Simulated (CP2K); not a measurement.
# C2H4FISi (SMILES C=C[SiH](F)I): PM6

Aim: the vertical electron affinity of C2H4FISi at PM6, from 2 runs. 

The calculation is run with CP2K 2026.2.

4 further runs of the same task are left out: 1 that didn't finish, 3 set aside as unsound or not needed.

## Step 1: The system as given

C2H4FISi: 9 atoms, total charge 0, spin state singlet. SMILES: `C=C[SiH](F)I`. The shape is that of a GFN2-xTB optimisation. This is one conformer, not always the lowest.

Bond lengths: C1–C2 1.324 Å, C2–Si3 1.868 Å, Si3–F4 1.604 Å, Si3–I5 2.460 Å, C1–H6 1.079 Å, C1–H7 1.078 Å, C2–H8 1.084 Å, Si3–H9 1.445 Å. Some angles: C1–C2–Si3 124.4°, C2–Si3–F4 107.3°, C2–Si3–I5 110.3°, F4–Si3–I5 106.0°, C1–C2–H8 119.0°, Si3–C2–H8 116.6°, C2–C1–H6 122.3°, C2–C1–H7 122.0°, C2–Si3–H9 118.3°, F4–Si3–H9 106.1°.

## Step 2: Energy and gradient at PM6

File molecule.xyz:

```xyz
9

C      0.792710     1.122140     0.854750
C     -0.136980     0.187920     0.730570
Si    -0.310440    -0.938390    -0.750150
F     -1.232790    -2.173230    -0.305070
I     -1.530290     0.204780    -2.554210
H      0.856300     1.759530     1.722580
H      1.534550     1.295310     0.091540
H     -0.860240     0.057980     1.526880
H      0.887170    -1.516030    -1.316890
```

File gas.inp:

```
&GLOBAL
  PROJECT gas
  RUN_TYPE ENERGY_FORCE
  PRINT_LEVEL MEDIUM
&END

&FORCE_EVAL
  METHOD QS
  &DFT
    &QS
      METHOD PM6
      EPS_DEFAULT 1.0E-10
      &SE
        &COULOMB
          CUTOFF [angstrom] 50
          RC_RANGE [angstrom] 0
        &END
        &EXCHANGE
          CUTOFF [angstrom] 50
          RC_RANGE [angstrom] 0
        &END
      &END
    &END
    &POISSON
      PERIODIC NONE
      POISSON_SOLVER ANALYTIC
    &END
    &SCF
      SCF_GUESS ATOMIC
      EPS_SCF 1.0E-06
      MAX_SCF 150
      ADDED_MOS 8
      &DIAGONALIZATION
        ALGORITHM STANDARD
      &END
      &MIXING
        METHOD DIRECT_P_MIXING
        ALPHA 0.4
      &END
    &END
    &PRINT
      &MOMENTS
        PERIODIC F
        REFERENCE COM
        MAX_MOMENT 1
      &END
      &MO ON
        ENERGIES T
        OCCUPATION_NUMBERS T
        NDIGITS 6
        &EACH
          QS_SCF 0
        &END
        ADD_LAST NUMERIC
      &END
      &HIRSHFELD OFF
      &END
    &END
  &END
  &SUBSYS
    &CELL
      ABC 19.1 19.9 20.3
      PERIODIC NONE
    &END
    &TOPOLOGY
      COORD_FILE_NAME molecule.xyz
      COORD_FILE_FORMAT XYZ
      &CENTER_COORDINATES
      &END
    &END
  &END
  &PRINT
    &FORCES ON
    &END
  &END
&END
```

On the command line:

```sh
$ OMP_NUM_THREADS=1 cp2k.psmp gas.inp > gas.out
```

Standard output:

```text
CP2K| version string:                                       CP2K version 2026.2
[...]
 GLOBAL| Method name                                                        CP2K
[...]
 GLOBAL| Run type                                                   ENERGY_FORCE
[...]
                             - Atoms:                                          9
[...]
                             - Spherical basis functions:                     34
[...]
 Number of electrons:                                                         30
[...]
     1 P_Mix/Diag. 0.40E+00    0.0     0.70822366       -34.6585689270 -3.47E+01
[...]
    16 DIIS/Diag.  0.14E-06    0.0     0.00000021       -40.2089909069 -5.69E-12
  *** SCF run converged in    16 steps ***
  Core-core repulsion energy [eV]:                           1753.55054994327725
  Core Hamiltonian energy [eV]:                             -1804.04523891098006
  Two-electron integral energy [eV]:                        -2087.29519416885751
  Electronic energy [eV]:                                   -2847.69283599540904
  Total energy [eV]:                                        -1094.14228605213157
  Atomic reference energy [eV]:                              1090.58989090346381
  Heat of formation [kcal/mol]:                               -81.92018473418197
[...]
 SE_DIPOLE| Moment [Debye]         -2.20817868      -0.98210385      -1.40986899
 SE_DIPOLE| Derivative [a.u.]       0.00000000       0.00000000       0.00000000
 ENERGY| Total FORCE_EVAL ( QS ) energy [hartree]            -40.208990906888886
 FORCES| Atomic forces [hartree/bohr]
 FORCES|   Atom     x               y               z               |f|
 FORCES|      1  5.83284911E-03  2.71270244E-03 -3.44217403E-03   7.29585124E-03
 FORCES|      2 -4.49264770E-03 -1.76842089E-02 -1.32164295E-02   2.25297390E-02
 FORCES|      3 -1.51181904E-02  1.05137948E-02  2.39440399E-03   1.85696724E-02
 FORCES|      4  4.74593934E-03  2.14311824E-03  5.64044194E-04   5.23784706E-03
 FORCES|      5  3.83072151E-03 -2.21581281E-03  4.81194130E-03   6.53750967E-03
 FORCES|      6  2.68179926E-03  3.85152748E-03  1.46552479E-03   4.91671375E-03
 FORCES|      7  5.83304149E-03  4.85024875E-03 -5.02264491E-04   7.60273343E-03
 FORCES|      8 -8.09012174E-03 -3.33290916E-03  5.42037518E-03   1.02926586E-02
 FORCES|      9  4.77660918E-03 -8.38460835E-04  2.50457859E-03   5.45819803E-03
 FORCES| Sum    -6.38378239E-16 -7.91033905E-16 -1.05471187E-15
 FORCES| Total atomic force                                       1.46481349E-15
[...]
```

Wall time 1.3 s (1 thread of AMD EPYC 7R43 (Zen 3), shared host); peak memory 0.18 GiB.

## Step 3: The doublet anion at the same level

molecule.xyz is that of step 2.

File mol.inp:

```
&FORCE_EVAL
  METHOD QS
  &DFT
    CHARGE -1
    MULTIPLICITY 2
    SPIN_POLARIZED T
    &QS
      METHOD PM6
      EPS_DEFAULT 1.0E-10
      &SE
        &COULOMB
          CUTOFF [angstrom] 50
          RC_RANGE [angstrom] 0
        &END
        &EXCHANGE
          CUTOFF [angstrom] 50
          RC_RANGE [angstrom] 0
        &END
      &END
    &END
    &POISSON
      PERIODIC NONE
      POISSON_SOLVER ANALYTIC
    &END
    &SCF
      SCF_GUESS ATOMIC
      EPS_SCF 1.0E-06
      MAX_SCF 150
      &DIAGONALIZATION
        ALGORITHM STANDARD
      &END
      &MIXING
        METHOD DIRECT_P_MIXING
        ALPHA 0.4
      &END
    &END
    &PRINT
      &MOMENTS
        PERIODIC F
        REFERENCE COM
        MAX_MOMENT 1
      &END
      &MO ON
        ENERGIES T
        OCCUPATION_NUMBERS T
        NDIGITS 6
        &EACH
          QS_SCF 0
        &END
        ADD_LAST NUMERIC
      &END
      &HIRSHFELD OFF
      &END
    &END
  &END
  &SUBSYS
    &CELL
      ABC 19.1 19.9 20.3
      PERIODIC NONE
    &END
    &TOPOLOGY
      COORD_FILE_NAME molecule.xyz
      COORD_FILE_FORMAT XYZ
      &CENTER_COORDINATES
      &END
    &END
  &END
  &PRINT
    &FORCES ON
    &END
  &END
&END

&GLOBAL
  PROJECT_NAME mol
  RUN_TYPE ENERGY_FORCE
  PRINT_LEVEL MEDIUM
&END
```

On the command line:

```sh
$ OMP_NUM_THREADS=1 cp2k.psmp -i mol.inp -o mol.out
```

Standard output:

```text
CP2K| version string:                                       CP2K version 2026.2
[...]
 GLOBAL| Method name                                                        CP2K
[...]
 GLOBAL| Run type                                                   ENERGY_FORCE
[...]
                             - Atoms:                                          9
[...]
                             - Spherical basis functions:                     34
[...]
 Number of electrons:                                                         16
[...]
     1 P_Mix/Diag. 0.40E+00    0.0     0.40887102       -34.2217989731 -3.42E+01
[...]
    41 DIIS/Diag.  0.37E-06    0.0     0.00000091       -40.2473219194 -5.85E-12
  *** SCF run converged in    41 steps ***
  Core-core repulsion energy [eV]:                           1753.55054994327725
  Core Hamiltonian energy [eV]:                             -1832.87799440112235
  Two-electron integral energy [eV]:                        -2031.71576297950628
  Electronic energy [eV]:                                   -2848.73587589087538
  Total energy [eV]:                                        -1095.18532594759836
  Atomic reference energy [eV]:                              1090.58989090346381
  Heat of formation [kcal/mol]:                              -105.97325803989115
[...]
 SE_DIPOLE| Moment [Debye]         -0.05887296      -1.84450466       1.11412692
 SE_DIPOLE| Derivative [a.u.]       0.00000000       0.00000000       0.00000000
 ENERGY| Total FORCE_EVAL ( QS ) energy [hartree]            -40.247321919418965
 FORCES| Atomic forces [hartree/bohr]
 FORCES|   Atom     x               y               z               |f|
 FORCES|      1  1.23035964E-02  1.33151917E-02  3.60243449E-04   1.81329146E-02
 FORCES|      2  3.46124463E-03 -2.47847236E-02  4.92780532E-03   2.55058033E-02
 FORCES|      3 -1.51480169E-02  3.22903979E-02 -2.07642024E-02   4.12708652E-02
 FORCES|      4 -9.96850709E-03 -2.28875746E-02  1.18655578E-02   2.76406162E-02
 FORCES|      5 -3.28566349E-03  2.92624924E-03 -5.78285661E-03   7.26635740E-03
 FORCES|      6  1.04826014E-03  3.50067734E-03 -2.43353960E-03   4.39041070E-03
 FORCES|      7  3.79280969E-03  3.03529103E-03  1.27971008E-03   5.02355003E-03
 FORCES|      8 -8.33272949E-03 -1.56032044E-03  3.13818476E-03   9.03975576E-03
 FORCES|      9  1.61290061E-02 -5.83518863E-03  7.40909727E-03   1.86839232E-02
 FORCES| Sum    -3.05311332E-16 -3.60822483E-16 -6.10622664E-16
 FORCES| Total atomic force                                       7.72183858E-16
[...]
```

It took 1.4 s on 1 thread of AMD EPYC 7R43 (Zen 3), shared host; peak memory 0.18 GiB.

## Step 4: Summary of results

Level: PM6.

| quantity | value |
| --- | --- |
| singlet C2H4FISi: total energy | -40.20899 Eh |
| singlet C2H4FISi: dipole moment | 2.80 D |
| singlet C2H4FISi: HOMO energy | -9.70 eV |
| singlet C2H4FISi: LUMO energy | -0.69 eV |
| singlet C2H4FISi: HOMO–LUMO gap | 9.01 eV |
| singlet C2H4FISi: heat of formation at this unrelaxed shape | -81.9 kcal/mol |
| singlet C2H4FISi: largest force on an atom | 1.159 eV/Å |
| doublet anion: total energy | -40.24732 Eh |
| doublet anion: HOMO energy (highest over α and β) | -1.39 eV |
| doublet anion: heat of formation at this unrelaxed shape | -106.0 kcal/mol |
| doublet anion: largest force on an atom | 2.122 eV/Å |
| vertical electron affinity (to the doublet anion) | 1.043 eV |

**Reading.** At fixed nuclei the extra electron is bound by 1.04 eV (24 kcal/mol). The largest force (singlet C2H4FISi) is 1.16 eV/Å: the shape isn't a stationary point for this species at this level. A minimal valence basis can't be trusted even for the sign of an electron affinity.
